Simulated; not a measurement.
# A two-dimensional sheet of C of the honeycomb type: a line through an energy map

One line of a two-coordinate grid on a two-dimensional sheet of C of the honeycomb type (2 atoms in the cell): lattice constant a of the sheet (both vectors scaled alike) is varied, at buckling: height of C1 above C2 = 0.429 Å.

Program: an electronic-structure code. Level of theory: DFT r2SCAN, scalar-relativistic, plane waves, PAW. These are calculated values, not measurements.

28 further runs of the same task are left out: 28 set aside as unsound or not needed.

## 1. The system as given

The structure is trigonal, space group P-3m1 (No. 164). The conventional cell has a = 2.210 Å, b = 2.210 Å, c = 28.000 Å, α = 90.00°, β = 90.00°, γ = 120.00°. C (site symmetry 3m) has 3 C at 1.35 Å as nearest neighbours.

Structure file:

```cif
data_structure
_symmetry_space_group_name_H-M 'P 1'
_symmetry_Int_Tables_number 1
_cell_length_a 2.2100
_cell_length_b 2.2100
_cell_length_c 28.0000
_cell_angle_alpha 90.000
_cell_angle_beta 90.000
_cell_angle_gamma 120.000
_cell_volume 118.43
loop_
_atom_site_label
_atom_site_type_symbol
_atom_site_fract_x
_atom_site_fract_y
_atom_site_fract_z
_atom_site_occupancy
C1 C 0.33333 0.66667 0.50766 1
C2 C 0.66667 0.33333 0.49234 1
```

This is the geometry of the first run shown, built on a cell relaxed beforehand with the same method.

## 2. Plan of the line

Atoms count from 1 in the order of the input.

The lattice constant and the buckling of a sheet are varied, nothing relaxed.

- lattice constant a of the sheet (both vectors scaled alike): 8 values from 2.210 to 2.652 Å
- buckling: height of C1 above C2: 8 values from 0.000 to 1.000 Å

Nothing else is relaxed. Points are written as (first, second).

## 3. Point (2.210 Å, 0.429 Å)

Along c the cell is not periodic, so the sheet has no images above or below.

Contents of input.yaml:

```yaml
crystal:
  lattice:
    - [2.21, 0.0, 0.0]
    - [-1.105, 1.9139161424, 0.0]
    - [0.0, 0.0, 28.0]
  atoms:
    - { symbol: C, position: [0.3333333333, 0.6666666667, 0.5076607143] }
    - { symbol: C, position: [0.6666666667, 0.3333333333, 0.4923392857] }
  periodic: [true, true, false]
basis:
  ecutwfc: 500
kpoints:
  mp_grid: { grid: [21, 21, 1] }
hamiltonian:
  xc: r2scan
scf:
  occupations: { method: gaussian, width: 0.1 }
output:
  forces: true
  stress: true
  eigenvalues: true
```

Command:

```console
$ dft run input.yaml --threads 4 --pin off --max-ram 12288MiB --backend cpu --events-out ev --progress --plain --runs-dir out
```

Output, shortened:

```text
Warning: RAYON_NUM_THREADS=4 ignored (pool sized by the plan → 4); use --threads N
[...]
Pseudopotentials: kind: paw
Pseudopotential: C, paw, valence charge 4, recommended cutoff 500 eV (meta_gga), C.paw
Functional definition: r2SCAN
[...]
Crystal: 2 atoms, lattice volume = 118.433 Å³
Basis set: ecut = 500 eV, 2917 PW (Γ), exchange–correlation on 72×72×864 points (64 copies of the dense FFT grid, shifted against one another)
Bands: 8, of which v1, the nominal top of the filled ones, is band 4 counted from 1 (3 counted from 0)
Symmetry: 12 space group operations
Space group: P-3m1 (ITA 164), of the structure as read, at distance tolerance 4.9e-5 Å
k-points: 48 of 441
[...]
SCF iter   1: F=—  HF=-500.011607 eV  |F-HF|=—  |Δ(HF+E_count)|=         —  Δρ=5.28e-3  dr2=2.20e-2  dr2_τ=7.08e-1  ethr=1.77e-3  ⟨swp⟩=8.5  Hψ=4162  notcnv=0
[...]
SCF iter   6: F=-500.074871 eV  HF=-500.074871 eV  |F-HF|=8.15e-9  |Δ(HF+E_count)|=   2.72e-7  Δρ=5.40e-6  dr2=5.07e-8  dr2_τ=5.75e-10  ethr=1.25e-9  ⟨swp⟩=12.1  Hψ=3664  notcnv=0
[...]
SCF converged after 6 iterations
Free energy (F): -500.074871 eV
[...]
E sigma→0 (E₀):  -500.074616 eV
Entropy (-TS):   -0.000512 eV (-0.256 meV/atom)
Fermi energy:    -3.498010 eV
[...]
--- Forces (eV/Å), atoms counted from 1 ---
  atom   1  C     -0.00000000    -0.00000000    -7.28249875
  atom   2  C      0.00000000     0.00000000     7.28249875
[...]
--- 2D stress c σ (N/m, compression-positive) ---
       59.482690       0.000000       0.000000
        0.000000      59.482690       0.000000
        0.000000       0.000000       0.000000
  P = ½ c Tr σ = 59.4827 N/m
--- Band table (eV; the first three rows and the last of 48) ---
  k-point 0: bands = ["-26.3879", "-13.3523", "-4.0126", "-4.0126", "-2.2126", "0.0163 (-0.0211°)", "0.2705", "0.6050"]
[...]
  ° read free of the cell's end (the report's vacuum.weakly_bound_levels)
```

It took 0.99 s on 4 threads of AMD EPYC 9R45 (Zen 5), shared host; peak memory 0.73 GiB.

This gives work function 3.50 eV.

## 4. The run at (2.337 Å, 0.429 Å)

input.yaml, as its differences from that of step 3:

```diff
@@ -2,4 +2,4 @@
   lattice:
-    - [2.21, 0.0, 0.0]
-    - [-1.105, 1.9139161424, 0.0]
+    - [2.337, 0.0, 0.0]
+    - [-1.1685, 2.0239013686, 0.0]
     - [0.0, 0.0, 28.0]
```

Command:

```console
$ dft run input.yaml --threads 4 --pin off --max-ram 12288MiB --backend cpu --events-out ev --progress --plain --runs-dir out
```

Output, shortened:

```text
Warning: RAYON_NUM_THREADS=4 ignored (pool sized by the plan → 4); use --threads N
[...]
[... 3 set-up lines as earlier in the session ...]
[...]
Crystal: 2 atoms, lattice volume = 132.436 Å³
Basis set: ecut = 500 eV, 3421 PW (Γ), exchange–correlation on 72×72×864 points (64 copies of the dense FFT grid, shifted against one another)
Bands: 8, of which v1, the nominal top of the filled ones, is band 4 counted from 1 (3 counted from 0)
[... 1 set-up line as earlier in the session ...]
Space group: P-3m1 (ITA 164), of the structure as read, at distance tolerance 5.1e-5 Å
k-points: 48 of 441
[...]
SCF iter   1: F=—  HF=-501.262600 eV  |F-HF|=—  |Δ(HF+E_count)|=         —  Δρ=3.48e-3  dr2=8.86e-3  dr2_τ=4.51e-1  ethr=1.77e-3  ⟨swp⟩=8.0  Hψ=3980  notcnv=0
[...]
SCF iter   6: F=-501.316583 eV  HF=-501.316583 eV  |F-HF|=6.57e-10  |Δ(HF+E_count)|=   3.45e-9  Δρ=3.91e-7  dr2=7.59e-11  dr2_τ=8.65e-12  ethr=3.50e-11  ⟨swp⟩=8.1  Hψ=2974  notcnv=0
[...]
SCF converged after 6 iterations
Free energy (F): -501.316583 eV
[...]
E sigma→0 (E₀):  -501.316327 eV
Entropy (-TS):   -0.000512 eV (-0.256 meV/atom)
Fermi energy:    -4.202556 eV
[...]
--- Forces (eV/Å), atoms counted from 1 ---
  atom   1  C     -0.00000000    -0.00000000    -7.82093672
  atom   2  C      0.00000000     0.00000000     7.82093672
[...]
--- 2D stress c σ (N/m, compression-positive) ---
       23.067223       0.000000       0.000000
        0.000000      23.067223       0.000000
        0.000000       0.000000       0.000000
  P = ½ c Tr σ = 23.0672 N/m
--- Band table (eV; the first three rows and the last of 48) ---
  k-point 0: bands = ["-25.4327", "-12.6928", "-5.1674", "-5.1674", "-2.0799", "0.0298 (-0.0132°)", "0.2749", "0.6196"]
[...]
  ° read free of the cell's end (the report's vacuum.weakly_bound_levels)
```

Run time: 1.8 s. Hardware: 4 threads of AMD EPYC 9R45 (Zen 5), shared host; peak memory 0.74 GiB.

This gives work function 4.20 eV.

## 5. Point (2.400 Å, 0.429 Å)

input.yaml, as its differences from that of step 4:

```diff
@@ -2,4 +2,4 @@
   lattice:
-    - [2.337, 0.0, 0.0]
-    - [-1.1685, 2.0239013686, 0.0]
+    - [2.4, 0.0, 0.0]
+    - [-1.2, 2.0784609691, 0.0]
     - [0.0, 0.0, 28.0]
@@ -21 +21,5 @@
   eigenvalues: true
+  write_density: true
+  write_potential: true
+  elf: true
+  volumetric_format: npy
```

Command:

```console
$ dft run input.yaml --threads 4 --pin off --max-ram 12288MiB --backend cpu --events-out ev --progress --plain --runs-dir out
```

Output:

```text
Warning: RAYON_NUM_THREADS=4 ignored (pool sized by the plan → 4); use --threads N
Engine: dft, x86_64-unknown-linux-gnu
[... 3 set-up lines as earlier in the session ...]
  parameter k0 = 0.174
  parameter k1 = 0.065
  parameter a1 = 4.9479
  exchange = r2scan_x(k0 = k0, k1 = k1, a1 = a1)
  correlation = r2scan_c
Crystal: 2 atoms, lattice volume = 139.673 Å³
Basis set: ecut = 500 eV, 3637 PW (Γ), exchange–correlation on 72×72×864 points (64 copies of the dense FFT grid, shifted against one another)
Bands: 8, of which v1, the nominal top of the filled ones, is band 4 counted from 1 (3 counted from 0)
[... 1 set-up line as earlier in the session ...]
Space group: P-3m1 (ITA 164), of the structure as read, at distance tolerance 5.2e-5 Å
k-points: 48 of 441
Non-local potential: C, projectors of the file, l = 0: 2, l = 1: 2, l = 2: 1
PAW form: soft (Blöchl's): semilocal exchange-correlation on the pseudo side does not see the compensation charge
PAW frozen core: C, regenerated for the run's functional (the file was generated under x = pbe(κ = 0.804, μ = 0.2195149727645171), c = pbe(β = 0.06672455060314922))
PAW one-centre angular grid: C, 302 points (default); XC on 239 of its mesh's 2573 points in the sphere
Initial density: superposition of atomic densities (neutral atoms: chi_scale 0, normalization atom), corrected by the library's trained network
Initial wavefunctions: pseudopotential atomic-orbital guess
Functional: x = r2scan, c = r2scan; τ floored in thin density (d = 2e-4 eV/Å³)
SCF iter   1: F=—  HF=-501.531175 eV  |F-HF|=—  |Δ(HF+E_count)|=         —  Δρ=2.98e-3  dr2=5.83e-3  dr2_τ=3.62e-1  ethr=1.77e-3  ⟨swp⟩=7.7  Hψ=3884  notcnv=0
preconditioner: auto → LDOS  [metal: Δε(μ)=0.000 eV  Ē_g=16.178 eV  σ=0.100 eV  W_gap=0.00  n_scr=14 (ndim 8)  ℏωp=8.9 eV  f_vac=0.829  D(μ)=0.10/eV (n_scr^D=2)  β→1.0]
SCF iter   2: F=—  HF=-501.580477 eV  |F-HF|=—  |Δ(HF+E_count)|=   4.93e-2  Δρ=5.81e-4  dr2=2.40e-4  dr2_τ=2.16e-5  ethr=7.29e-5  ⟨swp⟩=3.6  Hψ=1367  notcnv=0
SCF iter   3: F=—  HF=-501.580514 eV  |F-HF|=—  |Δ(HF+E_count)|=   3.70e-5  Δρ=1.28e-4  dr2=2.55e-5  dr2_τ=2.41e-6  ethr=2.99e-6  ⟨swp⟩=2.7  Hψ=756  notcnv=0
SCF iter   4: F=—  HF=-501.580527 eV  |F-HF|=—  |Δ(HF+E_count)|=   1.30e-5  Δρ=1.13e-5  dr2=2.10e-7  dr2_τ=1.15e-8  ethr=3.19e-7  ⟨swp⟩=3.1  Hψ=685  notcnv=0
iter 5 did not close the SCF: its close was put off for the readings that it lacked (scf_convergence_deferred on its scf_iter line)
SCF iter   5: F=-501.580527 eV  HF=-501.580527 eV  |F-HF|=5.42e-9  |Δ(HF+E_count)|=   1.66e-7  Δρ=2.33e-6  dr2=2.85e-9  dr2_τ=4.63e-10  ethr=2.63e-9  ⟨swp⟩=3.1  Hψ=694  notcnv=0
SCF iter   6: F=-501.580527 eV  HF=-501.580527 eV  |F-HF|=1.02e-9  |Δ(HF+E_count)|=   4.62e-9  Δρ=3.96e-7  dr2=8.82e-11  dr2_τ=8.95e-12  ethr=3.56e-11  ⟨swp⟩=14.7  Hψ=4123  notcnv=0
SCF 1 converged in 6 iterations: F = -501.580527 eV  dr2 = 8.82e-11
WARN: The output density's exchange-correlation potential varies sharply where the density is thin. Do not read a vacuum level from v_tot or v_xc, or from such a field of the output density. On a cell that repeats whose density bears no net charge and no dipole along the vacuum's axis use v_es (v_loc + v_h of the components); under efield.dipole_correction with no amplitude use v_es + v_field, which holds any external_charges[].barrier, or the levels of the report's work_function block, which leave it out; under a non-zero efield.amplitude the vacuum is tilted and has no level; on a cell that repeats and bears such a dipole with no correction it is tilted too, and efield.dipole_correction with no amplitude gives each side of its ramp a level where efield: is served; in a cell that repeats whose density bears a net charge (total_charge, or a fill off its count) it is curved and has none; of a slab under crystal.periodic whose density bears no net charge use v_es, which has a level on each side, short of where the two are joined; of another it falls or rises all the way out and has none; of a slab beside external_charges read slab_vacuum_level instead, which it has where they leave it neutral. The grid or the basis barely resolves most such structure, and the values can differ between equally converged runs; as a rule a tighter scf.convergence.dr2_threshold does not remove it. Where the density itself ripples (under the LDA too) a higher basis.ecutwfc lessens it. The files hold the spikes' plane waves up to the density's cutoff. Files: v_tot_of_output_density and the like, and their columns of v_z.tsv (output.write_potential); v_xc_of_output_density and the like, and their columns of v_comp_z.tsv (output.write_potential_components). Measured: with its Gaussian average of σ = 0.25 Å subtracted twice, the exchange-correlation potential is over 0.1 eV at 1150 of the grid points where the equally averaged density (valence and model cores) is under 1e-3 e/Å³, and 0.188 eV at the most among them, at an averaged density of 5.0e-10 e/Å³. The input density's (outcome.potential() and, of a run that writes arrays, v_tot and v_xc) is over 0.1 eV, so measured, at 70 points of its own thin density, 0.279 eV at the most. See output.write_potential in the manual, Limitations
SCF converged after 6 iterations
Free energy (F): -501.580527 eV
Harris-Foulkes:  -501.580527 eV  (|F-HF|=1.02e-9)
Internal energy: -501.580016 eV  (E = F + TS)
E sigma→0 (E₀):  -501.580272 eV
Entropy (-TS):   -0.000512 eV (-0.256 meV/atom)
Fermi energy:    -4.491302 eV
--- Per-component energies (eV) ---
  E_band       = -106.398162
  E_kinetic    = 180.318524
  E_local      = -7629.459439  (includes V_loc(G=0)·N_el)
  E_nonlocal   = 54.453018
  E_hartree    = 3712.156391
  E_xc         = -94.169815
  E_vxc        = -130.521772  (∫ρ·V_xc dr)
  E_paw        = -201.291703  (= ΣΔE_a)
  E_vpaw       = -12.873191  (= ΣTr[D̂ρ^β])
  E_aug_tail   = 0.000008  (compensation charges beyond the density's cutoff)
  E_vtau       = 7.371714  (kinetic-family band-sum trace: ∫τ·v_τ [+ j·A + Jᵃ·Aᵃ] dr)
  E_ewald      = 3476.462548
  E_core_change = -0.049547  (= ΣΔE_core)
  E_smearing   = -0.000512  (= −TS)
  E_closure    = -0.000000  (closes the sum)
  Σ components = -501.580527   (vs F -501.580527, Δ=0.00e0)
--- Forces (eV/Å), atoms counted from 1 ---
  atom   1  C     -0.00000000    -0.00000000    -7.82896325
  atom   2  C      0.00000000     0.00000000     7.82896325
  max |Σ_I F_I| component: 8.88e-16 eV/Å
--- 2D stress c σ (N/m, compression-positive) ---
       10.199897      -0.000000       0.000000
       -0.000000      10.199897       0.000000
        0.000000       0.000000       0.000000
  P = ½ c Tr σ = 10.1999 N/m
--- Band table (eV; the first three rows and the last of 48) ---
  k-point 0: bands = ["-24.9868", "-12.4001", "-5.6320", "-5.6320", "-2.0324", "0.0344 (-0.0110°)", "0.2738", "0.6241"]
  k-point 1: bands = ["-24.9257", "-12.3331", "-5.9066", "-5.7697", "-1.9749", "0.1133 (0.0679°)", "0.3513", "0.7029"]
  k-point 2: bands = ["-24.7425", "-12.1333", "-6.6673", "-6.1434", "-1.8073", "0.3494 (0.3044°)", "0.5832", "0.9391"]
  k-point 47: bands = ["-17.0642", "-17.0642", "-14.4356", "-4.4913", "-4.4913", "5.1512", "10.3317", "10.3317"]
  ° read free of the cell's end (the report's vacuum.weakly_bound_levels)
```

Run time: 1.3 s. Hardware: 4 threads of AMD EPYC 9R45 (Zen 5), shared host; peak memory 0.76 GiB.

Read from this run: work function 4.49 eV.

Density in a lattice plane of the grid's cell (edges 2.40 and 28.00 Å, at 0.333 of the third edge), which holds C.

Values in e/Å³, 12 rows by 6 columns:
```
0.00 0.00 0.00 0.00 0.00 0.00
0.00 0.00 0.00 0.00 0.00 0.00
0.00 0.00 0.00 0.00 0.00 0.00
0.00 0.00 0.00 0.00 0.00 0.00
0.00 0.00 0.00 0.00 0.00 0.00
1.15 0.88 1.17 1.71 1.59 1.70
0.00 0.00 0.00 0.00 0.00 0.00
0.00 0.00 0.00 0.00 0.00 0.00
0.00 0.00 0.00 0.00 0.00 0.00
0.00 0.00 0.00 0.00 0.00 0.00
0.00 0.00 0.00 0.00 0.00 0.00
0.00 0.00 0.00 0.00 0.00 0.00
```
Columns run along the first of these edges and rows up along the second, over one cell in 6 and 12 even steps from the bottom left corner. Atoms in the plane (fractional): C at (0.67, 0.49).

ELF in the same plane.

Values, 12 rows by 6 columns:
```
0.00 0.00 0.00 0.00 0.00 0.00
0.00 0.00 0.00 0.00 0.00 0.00
0.00 0.00 0.00 0.00 0.00 0.00
0.00 0.00 0.00 0.00 0.00 0.00
0.01 0.01 0.01 0.00 0.00 0.00
0.79 0.55 0.78 0.60 0.10 0.63
0.01 0.00 0.01 0.04 0.07 0.04
0.00 0.00 0.00 0.00 0.00 0.00
0.00 0.00 0.00 0.00 0.00 0.00
0.00 0.00 0.00 0.00 0.00 0.00
0.00 0.00 0.00 0.00 0.00 0.00
0.00 0.00 0.00 0.00 0.00 0.00
```
Columns run along the first of these edges and rows up along the second, over one cell in 6 and 12 even steps from the bottom left corner. Atoms in the plane (fractional): C at (0.67, 0.49).

Both are smooth fields of the valence electrons: close to the nuclei they are not physical.

The highest ELF values outside the cores: 0.93 on the C–C line, 0.7 Å from C; 0.79 beside C, off the lines to its neighbours, 0.8 Å from C.

## 6. Point (2.463 Å, 0.429 Å)

input.yaml, as its differences from that of step 5:

```diff
@@ -2,4 +2,4 @@
   lattice:
-    - [2.4, 0.0, 0.0]
-    - [-1.2, 2.0784609691, 0.0]
+    - [2.463, 0.0, 0.0]
+    - [-1.2315, 2.1330205695, 0.0]
     - [0.0, 0.0, 28.0]
@@ -21,5 +21 @@
   eigenvalues: true
-  write_density: true
-  write_potential: true
-  elf: true
-  volumetric_format: npy
```

Command:

```console
$ dft run input.yaml --threads 4 --pin off --max-ram 12288MiB --backend cpu --events-out ev --progress --plain --runs-dir out
```

Output, shortened:

```text
[...]
SCF converged after 6 iterations
Free energy (F): -501.661118 eV
[...]
E sigma→0 (E₀):  -501.660863 eV
Entropy (-TS):   -0.000512 eV (-0.256 meV/atom)
Fermi energy:    -4.745874 eV
[...]
--- Forces (eV/Å), atoms counted from 1 ---
  atom   1  C     -0.00000000    -0.00000000    -7.70978716
  atom   2  C      0.00000000     0.00000000     7.70978716
[...]
--- 2D stress c σ (N/m, compression-positive) ---
       -0.022754      -0.000000      -0.000000
       -0.000000      -0.022754      -0.000000
        0.000000       0.000000       0.000000
  P = ½ c Tr σ = -0.0228 N/m
--- Band table (eV; the first three rows and the last of 48) ---
  k-point 0: bands = ["-24.5576", "-12.1267", "-6.0352", "-6.0352", "-1.9962 (-1.9962°)", "0.0382 (-0.0093°)", "0.2720", "0.6282"]
[...]
  ° read free of the cell's end (the report's vacuum.weakly_bound_levels)
```

It took 1.3 s on 4 threads of AMD EPYC 9R45 (Zen 5), shared host; peak memory 0.77 GiB.

From the log: work function 4.75 eV.

(Continued in part 2 of 2.)
